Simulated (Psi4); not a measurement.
# C2H3IO (acetyl iodide) at CAM-B3LYP/def2-SVP (core potential), part 2 of 2

Psi4 1.11.

## (3) The doublet cation: the energy at UCAM-B3LYP/def2-SVP (core potential)

Input file calc.py:

```python
import psi4

psi4.set_memory(2200000000)
psi4.set_num_threads(1)
psi4.set_output_file('psi4.out', False)

mol = psi4.geometry("""
1 2
C      0.52415334     1.22550629     0.31424256
C     -0.05446191    -1.51735559     0.01889726
O      1.06467170    -3.24768332     0.84703194
I     -3.45560988    -2.14185338    -2.28503793
H      2.21373857     1.44828610     1.47256908
H      0.79788016     2.06352424    -1.54974550
H     -1.09035308     2.16961346     1.18204259
units bohr
symmetry c1
no_reorient
no_com
""")

psi4.set_options({
    'basis': 'def2-SVP',
    'reference': 'uks',
    'puream': True,
    'e_convergence': 1e-09,
    'd_convergence': 1e-08,
    'scf_type': 'pk',
    'dft_radial_points': 99,
    'dft_spherical_points': 590,
    'maxiter': 100,
})

energy_value, wavefunction = psi4.energy("cam-b3lyp", molecule=mol, return_wfn=True)
psi4.oeprop(wavefunction, "MULLIKEN_CHARGES", "DIPOLE", "QUADRUPOLE")
print('E =', round(energy_value, 9))
```

The run is started by

```bash
$ python calc.py
```

psi4.out:

```text
Psi4 1.11 release

   => Loading Basis Set <=

    Name: DEF2-SVP
    Role: ORBITAL
    Keyword: BASIS

    !!!  WARNING: ECP capability is in beta. Please check occupations closely.  !!!

         ---------------------------------------------------------
                                   SCF
                              UKS Reference
                        1 Threads,   2098 MiB Core
         ---------------------------------------------------------

  ==> Geometry <==

    Molecular point group: c1
    Full point group: C1

    Geometry (in Bohr), charge = 1, multiplicity = 2:

       Center              X                  Y                   Z               Mass
    ------------   -----------------  -----------------  -----------------  -----------------
         C            0.524153340000     1.225506290000     0.314242560000    12.000000000000
         C           -0.054461910000    -1.517355590000     0.018897260000    12.000000000000
         O            1.064671700000    -3.247683320000     0.847031940000    15.994914619570
         I           -3.455609880000    -2.141853380000    -2.285037930000   126.904471900000
         H            2.213738570000     1.448286100000     1.472569080000     1.007825032230
         H            0.797880160000     2.063524240000    -1.549745500000     1.007825032230
         H           -1.090353080000     2.169613460000     1.182042590000     1.007825032230

  Running in c1 symmetry.

  Rotational constants: A =      0.25192  B =      0.02151  C =      0.01989 [cm^-1]
  Rotational constants: A =   7552.34284  B =    644.73015  C =    596.20301 [MHz]
  Nuclear repulsion =  172.521789890691906

  Charge       = 1
  Multiplicity = 2
  Electrons    = 47
  Nalpha       = 24
  Nbeta        = 23

  ==> Algorithm <==

  SCF Algorithm Type is PK.
  DIIS enabled.
  MOM disabled.
  Fractional occupation disabled.
  Guess Type is SAD.
  Energy threshold   = 1.00e-09
  Density threshold  = 1.00e-08
  Integral threshold = 1.00e-12

  ==> Primary Basis <==

  Basis Set: DEF2-SVP
    Blend: DEF2-SVP
    Number of shells: 37
    Number of basis functions: 83
    Number of Cartesian functions: 88
    Spherical Harmonics?: true
    Max angular momentum: 2

  Core potential: DEF2-SVP
    Number of shells: 4
    Number of ECP primitives: 29
    Number of ECP core electrons: 28
    Max angular momentum: 3

  ==> DFT Potential <==

   => LibXC <=

    Version 7.1.2

   => Composite Functional: CAM-B3LYP <=

    CAM-B3LYP Hyb-GGA Exchange-Correlation Functional

    Deriv               =              1
    GGA                 =           TRUE
    Meta                =          FALSE

    Exchange Hybrid     =           TRUE
    MP2 Hybrid          =          FALSE

   => Exchange Functionals <=

    0.3500         Becke 88 [omega = 0.3300]
    0.4600   Short-range recipe for B88 functional - erf [omega = 0.3300]

   => Exact (HF) Exchange <=

    0.4600            HF,LR [omega = 0.3300]
    0.1900               HF

   => Correlation Functionals <=

    0.1900   Vosko, Wilk & Nusair (VWN5)
    0.8100   Lee, Yang & Parr

   => LibXC Density Thresholds  <==

    XC_HYB_GGA_XC_CAM_B3LYP:  1.00E-14

   => Molecular Quadrature <=

    Radial Scheme          =       TREUTLER
    Pruning Scheme         =           NONE
    Nuclear Scheme         =       TREUTLER

    Blocking Scheme        =         OCTREE
    BS radius alpha        =              1
    Pruning alpha          =              1
    Radial Points          =             99
    Spherical Points       =            590
    Total Points           =         382277
    Total Blocks           =           2745
    Max Points             =            256
    Max Functions          =             82
    Weights Tolerance      =       1.00E-15

  ==> Integral Setup <==

  Using in-core PK algorithm.
   Calculation information:
      Number of atoms:                   7
      Number of AO shells:              37
      Number of primitives:             74
      Number of atomic orbitals:        88
      Number of basis functions:        83

      Integral cutoff                 1.00e-12
      Number of threads:                 1

  Performing in-core PK
  Using 18233523 doubles for integral storage.
  We computed 235499 shell quartets total.
  Whereas there are 247456 unique shell quartets.

  Computing range-separated integrals for PK
  We computed 235499 wK shell quartets total.
  Whereas there are 247456 wK unique shell quartets.

  ==> DiskJK: Disk-Based J/K Matrices <==

    J tasked:                  Yes
    K tasked:                  Yes
    wK tasked:                 Yes
    Omega:               3.300E-01
    Memory [MiB]:              811
    Schwarz Cutoff:          1E-12

  Cached 100.0% of DFT collocation blocks in 0.744 [GiB].

  Minimum eigenvalue in the overlap matrix is 3.7342519685E-03.
  Reciprocal condition number of the overlap matrix is 6.9828665313E-04.
    Using symmetric orthogonalization.

  ==> Pre-Iterations <==

  SCF Guess: Superposition of Atomic Densities via on-the-fly atomic UHF (no occupation information).

   -------------------------
    Irrep   Nso     Nmo
   -------------------------
     A         83      83
   -------------------------
    Total      83      83
   -------------------------

  ==> Iterations <==

                        Total Energy        Delta E     RMS |[F,P]|

   @UKS iter SAD:  -447.29178613149759   -4.47292e+02   0.00000e+00
   @UKS iter   1:  -450.25110591430229   -2.95932e+00   6.67227e-03 DIIS/ADIIS
   @UKS iter   2:  -450.18905952793597    6.20464e-02   8.71080e-03 DIIS/ADIIS
   @UKS iter   3:  -450.37692243125321   -1.87863e-01   2.52075e-03 DIIS/ADIIS
   @UKS iter   4:  -450.39445869753422   -1.75363e-02   4.16171e-04 DIIS/ADIIS
   @UKS iter   5:  -450.39501288432325   -5.54187e-04   1.27235e-04 DIIS/ADIIS
   @UKS iter   6:  -450.39508844744694   -7.55631e-05   3.26348e-05 DIIS
   @UKS iter   7:  -450.39510421269904   -1.57653e-05   2.13547e-05 DIIS
   @UKS iter   8:  -450.39511420740189   -9.99470e-06   1.28417e-05 DIIS
   @UKS iter   9:  -450.39512870570343   -1.44983e-05   1.16587e-05 DIIS
   @UKS iter  10:  -450.39514867376340   -1.99681e-05   9.07592e-06 DIIS
   @UKS iter  11:  -450.39516699407494   -1.83203e-05   5.80042e-06 DIIS
   @UKS iter  12:  -450.39517347113997   -6.47707e-06   3.54296e-06 DIIS
   @UKS iter  13:  -450.39517581372985   -2.34259e-06   2.72699e-06 DIIS
   @UKS iter  14:  -450.39517657007923   -7.56349e-07   2.52224e-06 DIIS
   @UKS iter  15:  -450.39517786175020   -1.29167e-06   2.29164e-06 DIIS
   @UKS iter  16:  -450.39518035396895   -2.49222e-06   1.82151e-06 DIIS
   @UKS iter  17:  -450.39518311293324   -2.75896e-06   1.25934e-06 DIIS
   @UKS iter  18:  -450.39518359633769   -4.83404e-07   6.85955e-07 DIIS
   @UKS iter  19:  -450.39518367239361   -7.60559e-08   3.11794e-07 DIIS
   @UKS iter  20:  -450.39518368740642   -1.50128e-08   1.48779e-07 DIIS
   @UKS iter  21:  -450.39518368810099   -6.94570e-10   7.15706e-08 DIIS
   @UKS iter  22:  -450.39518368824247   -1.41483e-10   3.65949e-08 DIIS
   @UKS iter  23:  -450.39518368828118   -3.87104e-11   2.16075e-08 DIIS
   @UKS iter  24:  -450.39518368831210   -3.09228e-11   9.70830e-09 DIIS
  Energy and wave function converged.

  ==> Post-Iterations <==

   Electrons on quadrature grid:
      Nalpha   =   23.9999999421 ; deviation = -5.794e-08
      Nbeta    =   22.9999999561 ; deviation = -4.395e-08
      Ntotal   =   46.9999998981 ; deviation = -1.019e-07

   @Spin Contamination Metric:   2.381071517E-03
   @S^2 Expected:                7.500000000E-01
   @S^2 Observed:                7.523810715E-01
   @S   Expected:                5.000000000E-01
   @S   Observed:                5.000000000E-01

    Orbital Energies [Eh]
    ---------------------

    Alpha Occupied:

       1A    -19.491144     2A    -10.633281     3A    -10.488611
       4A     -7.214796     5A     -5.245826     6A     -5.233385
       7A     -5.222138     8A     -2.292787     9A     -2.291222
      10A     -2.281534    11A     -2.271940    12A     -2.270785
      13A     -1.405185    14A     -1.094503    15A     -1.039268
      16A     -0.838344    17A     -0.782114    18A     -0.758750
      19A     -0.758615    20A     -0.682768    21A     -0.670408
      22A     -0.625704    23A     -0.591647    24A     -0.578846

    Alpha Virtual:

      25A     -0.230725    26A     -0.208133    27A     -0.062379
      28A     -0.012599    29A     -0.011655    30A      0.039158
      31A      0.078871    32A      0.092723    33A      0.179374
      34A      0.180814    35A      0.190808    36A      0.202819
      37A      0.207857    38A      0.236355    39A      0.237721
      40A      0.314104    41A      0.370569    42A      0.419199
      43A      0.429942    44A      0.445943    45A      0.507834
      46A      0.523902    47A      0.531177    48A      0.538148
      49A      0.585202    50A      0.594932    51A      0.741016
      52A      0.763126    53A      0.854296    54A      1.002372
      55A      1.059336    56A      1.189200    57A      1.335597
      58A      1.385825    59A      1.432033    60A      1.470023
      61A      1.548130    62A      1.589043    63A      1.646945
      64A      1.704764    65A      1.753240    66A      1.856025
      67A      1.957208    68A      2.200949    69A      2.222605
      70A      2.308013    71A      2.412854    72A      2.501121
      73A      2.528707    74A      2.618864    75A      2.780329
      76A      2.794467    77A      3.013514    78A      3.134930
      79A      3.453676    80A     18.345136    81A     18.368553
      82A     18.628127    83A     55.514351

    Beta Occupied:

       1A    -19.489163     2A    -10.633837     3A    -10.488563
       4A     -7.210486     5A     -5.236647     6A     -5.231362
       7A     -5.220455     8A     -2.284689     9A     -2.284320
      10A     -2.274857    11A     -2.270402    12A     -2.268570
      13A     -1.401784    14A     -1.076569    15A     -1.021160
      16A     -0.833442    17A     -0.775545    18A     -0.758059
      19A     -0.755059    20A     -0.674556    21A     -0.669413
      22A     -0.579925    23A     -0.567063

    Beta Virtual:

      24A     -0.405061    25A     -0.222670    26A     -0.207669
      27A     -0.061585    28A     -0.012347    29A     -0.007707
      30A      0.050664    31A      0.084273    32A      0.100660
      33A      0.188149    34A      0.202460    35A      0.204573
      36A      0.225431    37A      0.231764    38A      0.243610
      39A      0.250815    40A      0.315935    41A      0.380087
      42A      0.424037    43A      0.432446    44A      0.447857
      45A      0.511053    46A      0.524350    47A      0.531298
      48A      0.540194    49A      0.591950    50A      0.599003
      51A      0.742831    52A      0.764055    53A      0.855483
      54A      1.006514    55A      1.059536    56A      1.190940
      57A      1.337188    58A      1.386228    59A      1.431344
      60A      1.469377    61A      1.548848    62A      1.589306
      63A      1.647307    64A      1.704849    65A      1.753462
      66A      1.856278    67A      1.957328    68A      2.201220
      69A      2.223405    70A      2.308678    71A      2.415128
      72A      2.505611    73A      2.531621    74A      2.619703
      75A      2.780746    76A      2.794894    77A      3.014407
      78A      3.138110    79A      3.455792    80A     18.347291
      81A     18.381446    82A     18.630433    83A     55.513177

    Final Occupation by Irrep:
              A
    DOCC [    23 ]
    SOCC [     1 ]
    NA   [    24 ]
    NB   [    23 ]

  @UKS Final Energy:  -450.39518368831210

   => Energetics <=

    Nuclear Repulsion Energy =            172.5217898906919061
    One-Electron Energy =               -1056.1976404110337171
    Two-Electron Energy =                 464.2132671248072029
    DFT Exchange-Correlation Energy =     -30.9326002927775150
    Empirical Dispersion Energy =           0.0000000000000000
    VV10 Nonlocal Energy =                  0.0000000000000000
    Total Energy =                       -450.3951836883121018

  UHF NO Occupations:
  HONO-2 :   22  A 1.9997144
  HONO-1 :   23  A 1.9992627
  HONO-0 :   24  A 1.0000000
  LUNO+0 :   25  A 0.0007373
  LUNO+1 :   26  A 0.0002856
  LUNO+2 :   27  A 0.0000873
  LUNO+3 :   28  A 0.0000498

Computation Completed

Properties will be evaluated at   0.000000,   0.000000,   0.000000 [a0]

Properties computed using the SCF density matrix

 Multipole Moments:

 ------------------------------------------------------------------------------------
     Multipole            Electronic (a.u.)      Nuclear  (a.u.)        Total (a.u.)
 ------------------------------------------------------------------------------------

 L = 1.  Multiply by 2.5417464519 to convert [e a0] to [Debye]
 Dipole X            :         71.0697192          -73.1334592           -2.0637400
 Dipole Y            :         74.8614610          -75.5974731           -0.7360121
 Dipole Z            :         45.8609640          -47.2459876           -1.3850237
 Magnitude           :                                                    2.5921086

 ------------------------------------------------------------------------------------

	total time  =         56 seconds =       0.93 minutes

Properties will be evaluated at   0.000000,   0.000000,   0.000000 [a0]
OEProp: No title given, name of density matrix used for the following properties is 'SCF alpha density'

 Multipole Moments:

 ------------------------------------------------------------------------------------
     Multipole            Electronic (a.u.)      Nuclear  (a.u.)        Total (a.u.)
 ------------------------------------------------------------------------------------

 L = 1.  Multiply by 2.5417464519 to convert [e a0] to [Debye]
 Dipole X            :         71.0697192          -73.1334592           -2.0637400
 Dipole Y            :         74.8614610          -75.5974731           -0.7360121
 Dipole Z            :         45.8609640          -47.2459876           -1.3850237
 Magnitude           :                                                    2.5921086

 L = 2.  Multiply by 1.3450342976 to convert [e a0^2] to [Debye ang]
 Quadrupole XX       :       -337.5309453          315.9915357          -21.5394096
 Quadrupole XY       :       -158.9627436          164.2103853            5.2476417
 Quadrupole XZ       :       -200.5500578          206.3360993            5.7860415
 Quadrupole YY       :       -259.1085663          232.9562625          -26.1523038
 Quadrupole YZ       :       -100.5464094          103.9862070            3.4397976
 Quadrupole ZZ       :       -169.2860830          142.8366918          -26.4493912
 Traceless XX        :        -82.2224137           85.3967057            3.1742919
 Traceless YY        :         -3.8000348            2.3614325           -1.4386023
 Traceless ZZ        :         86.0224485          -87.7581382           -1.7356896

 ------------------------------------------------------------------------------------
  Mulliken Charges: (a.u.)
   Center  Symbol    Alpha    Beta     Spin     Total
       1     C     2.99648  2.99363  0.00284  0.00989
       2     C     3.00220  3.03919 -0.03699 -0.04139
       3     O     4.02390  3.95748  0.06642  0.01862
       4     I    12.65725 11.69450  0.96274  0.64825
       5     H     0.43320  0.42963  0.00357  0.13717
       6     H     0.44334  0.44265  0.00069  0.11402
       7     H     0.44364  0.44292  0.00072  0.11345

   Total alpha = 24.00000, Total beta = 23.00000, Total charge =  1.00000
```

The script printed:

```text
E = -450.395183688
```

It took 59 s on 1 thread of AMD EPYC 7R43 (Zen 3), shared host; peak memory 1.1 GiB.

## (4) Summary of results

This closing draws on all 2 parts.

At CAM-B3LYP/def2-SVP (core potential):

```
                                          quantity          value
                      singlet C2H3IO: total energy  -450.75689 Eh
                     singlet C2H3IO: dipole moment         2.71 D
                       singlet C2H3IO: HOMO energy       -8.66 eV
                       singlet C2H3IO: LUMO energy        0.21 eV
                     singlet C2H3IO: HOMO–LUMO gap        8.87 eV
          singlet C2H3IO: largest force on an atom     0.273 eV/Å
                      doublet cation: total energy  -450.39518 Eh
doublet cation: HOMO energy (highest over α and β)      -15.43 eV
 doublet cation: LUMO energy (lowest over α and β)      -11.02 eV
                              doublet cation: ⟨S²⟩          0.752
vertical ionisation energy (to the doublet cation)       9.843 eV
```

The vertical ionisation energy comes to 9.84 eV (950 kJ/mol). The largest force (singlet C2H3IO) is 0.27 eV/Å: the shape isn't a stationary point for this species at this level. The negative HOMO energy of the first species, 8.66 eV, lies 1.18 eV below that difference. Mulliken charges (doublet cation) run from -0.04 on C2 to +0.65 on I4.
